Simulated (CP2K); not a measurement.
# CH5BO2 (SMILES OBCO) at PM3

Aim: the energy difference between two shapes of CH5BO2 at PM3, from 2 runs. 

Program for the calculation: CP2K 2026.2.

1 further run of the same task is left out (set aside as unsound or not needed).

## Step 1: The system as given

The species is CH5BO2 (9 atoms), meant as a singlet with charge 0. As SMILES, `OBCO`. The coordinates come from a GFN2-xTB relaxation. This is one conformer, not always the lowest.

Bond lengths: O1–B2 1.330 Å, B2–C3 1.593 Å, C3–O4 1.425 Å, O1–H5 0.958 Å, B2–H6 1.184 Å, C3–H7 1.103 Å, C3–H8 1.093 Å, O4–H9 0.962 Å. Some angles: O1–B2–C3 117.2°, B2–C3–O4 116.1°, O1–B2–H6 122.3°, C3–B2–H6 120.5°, B2–O1–H5 118.1°, B2–C3–H7 109.5°, B2–C3–H8 111.1°, O4–C3–H7 108.9°, O4–C3–H8 105.1°, C3–O4–H9 108.7°.

## Step 2: Energy and gradient at PM3

Input file qs.inp:

```
&global
  project_name qs
  run_type ENERGY_FORCE
  print_level MEDIUM
&end global
&force_eval
  method QS
  &dft
    charge 0
    multiplicity 1
    &qs
      method PM3
      eps_default 1.0E-10
      &se
        &coulomb
          cutoff [angstrom] 50
          rc_range [angstrom] 0
        &end coulomb
        &exchange
          cutoff [angstrom] 50
          rc_range [angstrom] 0
        &end exchange
      &end se
    &end qs
    &poisson
      periodic NONE
      poisson_solver ANALYTIC
    &end poisson
    &scf
      scf_guess ATOMIC
      eps_scf 1.0E-07
      max_scf 100
      &diagonalization
        algorithm STANDARD
      &end diagonalization
      &mixing
        method DIRECT_P_MIXING
        alpha 0.4
      &end mixing
    &end scf
    &print
      &moments
        periodic F
        reference COM
        max_moment 1
      &end moments
      &mo ON
        energies T
        occupation_numbers T
        ndigits 6
        &each
          qs_scf 0
        &end each
        add_last NUMERIC
      &end mo
      &hirshfeld OFF
      &end hirshfeld
    &end print
  &end dft
  &subsys
    &cell
      abc [angstrom] 17.7 19.2 20
      periodic NONE
    &end cell
    &coord
      O      8.474570    10.324820     8.319855
      B      8.488410    10.152630     9.638875
      C      8.781470     8.682630    10.177355
      O      8.923040     8.548660    11.588865
      H      8.286990    11.200890     7.981855
      H      8.268640    11.036790    10.395585
      H      7.988000     7.999110     9.831525
      H      9.712000     8.288730     9.759705
      H      8.253770     9.089780    12.018145
    &end coord
  &end subsys
  &print
    &forces ON
    &end forces
  &end print
&end force_eval
```

On the command line:

```console
OMP_NUM_THREADS=1 cp2k.psmp -i qs.inp > qs.out 2>&1
```

The program printed, cut to the lines that bear on the results:

```text
CP2K| version string:                                       CP2K version 2026.2
[...]
 GLOBAL| Method name                                                        CP2K
[...]
 GLOBAL| Run type                                                   ENERGY_FORCE
[...]
                             - Atoms:                                          9
[...]
                             - Spherical basis functions:                     21
[...]
 Number of electrons:                                                         24
[...]
     1 P_Mix/Diag. 0.40E+00    0.0     0.77670802       -25.0602176927 -2.51E+01
[...]
    19 DIIS/Diag.  0.10E-06    0.0     0.00000007       -30.9616533455 -6.39E-14
  *** SCF run converged in    19 steps ***
  Core-core repulsion energy [eV]:                           1449.52934852125873
  Core Hamiltonian energy [eV]:                             -1350.62255498516970
  Two-electron integral energy [eV]:                        -1882.83245510955817
  Electronic energy [eV]:                                   -2292.03878253994890
  Total energy [eV]:                                         -842.50943401869017
  Atomic reference energy [eV]:                               837.14799452528871
  Heat of formation [kcal/mol]:                              -123.63774168121218
[...]
 SE_DIPOLE| Moment [Debye]          1.25769209      -2.02414027       0.97374819
 SE_DIPOLE| Derivative [a.u.]       0.00000000       0.00000000       0.00000000
 ENERGY| Total FORCE_EVAL ( QS ) energy [hartree]            -30.961653345524198
 FORCES| Atomic forces [hartree/bohr]
 FORCES|   Atom     x               y               z               |f|
 FORCES|      1  1.26402005E-03 -2.79331099E-03 -2.58142391E-02   2.59956779E-02
 FORCES|      2 -6.56929193E-04  4.30538222E-03  1.11806287E-02   1.19989304E-02
 FORCES|      3 -6.81146207E-03  1.00943351E-04  1.41340632E-02   1.56900589E-02
 FORCES|      4 -6.25529463E-03  9.57360171E-03 -1.32390886E-02   1.74944570E-02
 FORCES|      5  2.10148179E-03 -1.02361527E-02  1.69030746E-02   1.98723169E-02
 FORCES|      6 -1.24178624E-03  4.12681548E-03  5.81237594E-03   7.23576901E-03
 FORCES|      7 -2.44362576E-03  1.12527234E-03  5.89287316E-04   2.75405233E-03
 FORCES|      8  5.69114476E-03  5.96481188E-04  1.45514051E-03   5.90443498E-03
 FORCES|      9  8.35245130E-03 -6.79903262E-03 -1.10212427E-02   1.54096748E-02
 FORCES| Sum     3.33066907E-16  1.94289029E-16  6.93889390E-16
 FORCES| Total atomic force                                       7.93828872E-16
[...]
```

It took 0.4 s on 1 thread of Arm Neoverse N1, shared host; peak memory 0.14 GiB.

## Step 3: The distorted shape, same level

Input file gas.inp:

```
&GLOBAL
  PROJECT_NAME gas
  RUN_TYPE ENERGY_FORCE
  PRINT_LEVEL MEDIUM
&END GLOBAL

&FORCE_EVAL
  METHOD QUICKSTEP
  &DFT
    &QS
      METHOD PM3
      EPS_DEFAULT 1.0E-10
      &SE
        &COULOMB
          CUTOFF [angstrom] 50
          RC_RANGE [angstrom] 0
        &END COULOMB
        &EXCHANGE
          CUTOFF [angstrom] 50
          RC_RANGE [angstrom] 0
        &END EXCHANGE
      &END SE
    &END QS
    &POISSON
      PERIODIC NONE
      POISSON_SOLVER ANALYTIC
    &END POISSON
    &SCF
      SCF_GUESS ATOMIC
      EPS_SCF 1.0E-07
      MAX_SCF 100
      &DIAGONALIZATION
        ALGORITHM STANDARD
      &END DIAGONALIZATION
      &MIXING
        METHOD DIRECT_P_MIXING
        ALPHA 0.4
      &END MIXING
    &END SCF
    &PRINT
      &MOMENTS
        PERIODIC F
        REFERENCE COM
        MAX_MOMENT 1
      &END MOMENTS
      &MO ON
        ENERGIES T
        OCCUPATION_NUMBERS T
        NDIGITS 6
        &EACH
          QS_SCF 0
        &END EACH
        ADD_LAST NUMERIC
      &END MO
      &HIRSHFELD OFF
      &END HIRSHFELD
    &END PRINT
  &END DFT
  &SUBSYS
    &CELL
      ABC 17.8 19.2 20.1
      PERIODIC NONE
    &END CELL
    &COORD
      O      8.490692    10.256932     8.355346
      B      8.534222    10.141876     9.701841
      C      8.859778     8.595490    10.255674
      O      8.890872     8.437632    11.744641
      H      8.293785    11.187006     7.983109
      H      8.285625    10.979414    10.413745
      H      8.011796     8.012994     9.863984
      H      9.788204     8.209680     9.848243
      H      8.291529     9.106152    12.116891
    &END COORD
  &END SUBSYS
  &PRINT
    &FORCES ON
    &END FORCES
  &END PRINT
&END FORCE_EVAL
```

On the command line:

```console
OMP_NUM_THREADS=1 cp2k.psmp -i gas.inp -o gas.out
```

The program printed, cut to the lines that bear on the results:

```text
CP2K| version string:                                       CP2K version 2026.2
[...]
 GLOBAL| Method name                                                        CP2K
[...]
 GLOBAL| Run type                                                   ENERGY_FORCE
[...]
                             - Atoms:                                          9
[...]
                             - Spherical basis functions:                     21
[...]
 Number of electrons:                                                         24
[...]
     1 P_Mix/Diag. 0.40E+00    0.0     0.78726865       -25.1749196288 -2.52E+01
[...]
    24 DIIS/Diag.  0.10E-06    0.0     0.00000002       -30.9437434325 -9.24E-14
  *** SCF run converged in    24 steps ***
  Core-core repulsion energy [eV]:                           1419.34383103266805
  Core Hamiltonian energy [eV]:                             -1348.12598364449832
  Two-electron integral energy [eV]:                        -1826.47985577860209
  Electronic energy [eV]:                                   -2261.36591153379914
  Total energy [eV]:                                         -842.02208050113120
  Atomic reference energy [eV]:                               837.14799452528871
  Heat of formation [kcal/mol]:                              -112.39910168806460
[...]
 ENERGY| Total FORCE_EVAL ( QS ) energy [hartree]            -30.943743432521359
 FORCES| Atomic forces [hartree/bohr]
 FORCES|   Atom     x               y               z               |f|
 FORCES|      1 -6.69385812E-03  4.37042379E-02 -2.38262093E-02   5.02250574E-02
 FORCES|      2  1.23475169E-02 -4.74260874E-02 -1.89514173E-02   5.25438023E-02
 FORCES|      3 -2.43201831E-02  3.13955772E-02  4.09332007E-02   5.70322759E-02
 FORCES|      4 -9.30785599E-03  2.19580009E-02 -4.89727012E-02   5.44712351E-02
 FORCES|      5  1.15541344E-02 -5.65806828E-02  3.46893125E-02   6.73663127E-02
 FORCES|      6 -7.10644620E-03  2.92055771E-02  2.67337772E-02   4.02263863E-02
 FORCES|      7  2.36964114E-03 -4.34810135E-03  2.06556821E-03   5.36542230E-03
 FORCES|      8  6.56382792E-03 -2.09022171E-03  2.86908875E-03   7.46220704E-03
 FORCES|      9  1.45932231E-02 -1.58182998E-02 -1.55406195E-02   2.65460284E-02
 FORCES| Sum     2.35922393E-16  2.77555756E-16 -1.08246745E-15
 FORCES| Total atomic force                                       1.14211749E-15
[...]
```

It took 0.42 s on 1 thread of Arm Neoverse N1, shared host; peak memory 0.14 GiB.

## Step 4: Results

Level: PM3.

| quantity | value |
| --- | --- |
| first shape: total energy | -30.96165 Eh |
| first shape: dipole moment | 2.57 D |
| first shape: HOMO energy | -10.52 eV |
| first shape: heat of formation at this unrelaxed shape | -123.6 kcal/mol |
| first shape: largest force on an atom | 1.337 eV/Å |
| distorted shape: total energy | -30.94374 Eh |
| distorted shape: dipole moment | 2.85 D |
| distorted shape: HOMO energy | -10.57 eV |
| distorted shape: heat of formation at this unrelaxed shape | -112.4 kcal/mol |
| distorted shape: largest force on an atom | 3.464 eV/Å |
| energy change with the atoms displaced | 0.487 eV |

What this shows: With the atoms displaced the energy rises by 0.49 eV (47.0 kJ/mol). The first shape isn't relaxed at this level, so the change isn't measured from a minimum. The largest force (first shape) is 1.34 eV/Å: the shape isn't a stationary point for this species at this level.
